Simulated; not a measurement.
Task: a ladder of methods at one geometry of H₆NSbSi, SMILES [SiH3][NH][SbH2], with the program, Python API. Give the script and its output. Level of theory (for the species named): MP2, def2-SVP basis, multiplicity 1. The script varies method: mp2, ccsd, ccsd_t.

```tsv
atom	x (Å)	y (Å)	z (Å)
Si	-0.4380	0.6540	-0.7017
N	1.1519	0.1808	-0.2162
Sb	0.9523	-1.0717	1.4434
H	-1.2293	-0.4677	-1.0473
H	-0.3831	1.5511	-1.9199
H	-1.1222	1.4740	0.3723
H	1.5645	-0.3969	-0.9893
H	-0.2754	-1.9999	0.7265
H	-0.1323	0.0300	2.3151
```

The script, `methods.py`:
```python
'''One geometry of H6NSbSi, method by method.'''

import dft as az

BASIS_SET = 'def2-SVP'

geometry_ang = [
    ('Si', [-0.438, 0.654, -0.7017]),
    ('N', [1.1519, 0.1808, -0.2162]),
    ('Sb', [0.9523, -1.0717, 1.4434]),
    ('H', [-1.2293, -0.4677, -1.0473]),
    ('H', [-0.3831, 1.5511, -1.9199]),
    ('H', [-1.1222, 1.474, 0.3723]),
    ('H', [1.5645, -0.3969, -0.9893]),
    ('H', [-0.2754, -1.9999, 0.7265]),
    ('H', [-0.1323, 0.03, 2.3151]),
]
system = az.Crystal.molecule()
for symbol, xyz in geometry_ang:
    system = system.atom(symbol, xyz)

calculation = system.calculation().basis(gaussian=BASIS_SET)

methods = ['mp2', 'ccsd', 'ccsd_t']
reports = [calculation.correlation(m).run().report for m in methods]
print(f'Hartree-Fock reference {reports[0]["reference_energy_ev"] / 27.211386246:.6f} Ha')
best = reports[-1]['free_energy_ev'] - reports[-1]['reference_energy_ev']
for method, each in zip(methods, reports):
    gained = each['free_energy_ev'] - each['reference_energy_ev']
    print(f'{method:8s} total {each["free_energy_ev"] / 27.211386246:.6f} Ha  correlation {gained:9.4f} eV  ({100 * gained / best:.1f} % of the last)')
```

Running `python methods.py` prints:
```text
Hartree-Fock reference -585.967186 Ha
mp2      total -586.370354 Ha  correlation  -10.9707 eV  (86.8 % of the last)
ccsd     total -586.418343 Ha  correlation  -12.2766 eV  (97.2 % of the last)
ccsd_t   total -586.431515 Ha  correlation  -12.6350 eV  (100.0 % of the last)
```

Total energies depend on the basis set; only differences at equal settings carry meaning. The geometry is a force-field or estimated start, not a minimum of this method, and the basis set is short of its limit. A lower total doesn't mark the better method: functionals have no common bound, and MP2 and coupled cluster aren't variational. def2 sets replace the cores of elements past krypton by effective core potentials. Inner cores stay frozen; a filled d shell under the valence of the heavier atoms is correlated with it. The whole script took 14 s on 1 thread of AMD EPYC 7B13 (Zen 3) (shared host), peak memory 0.38 GiB.
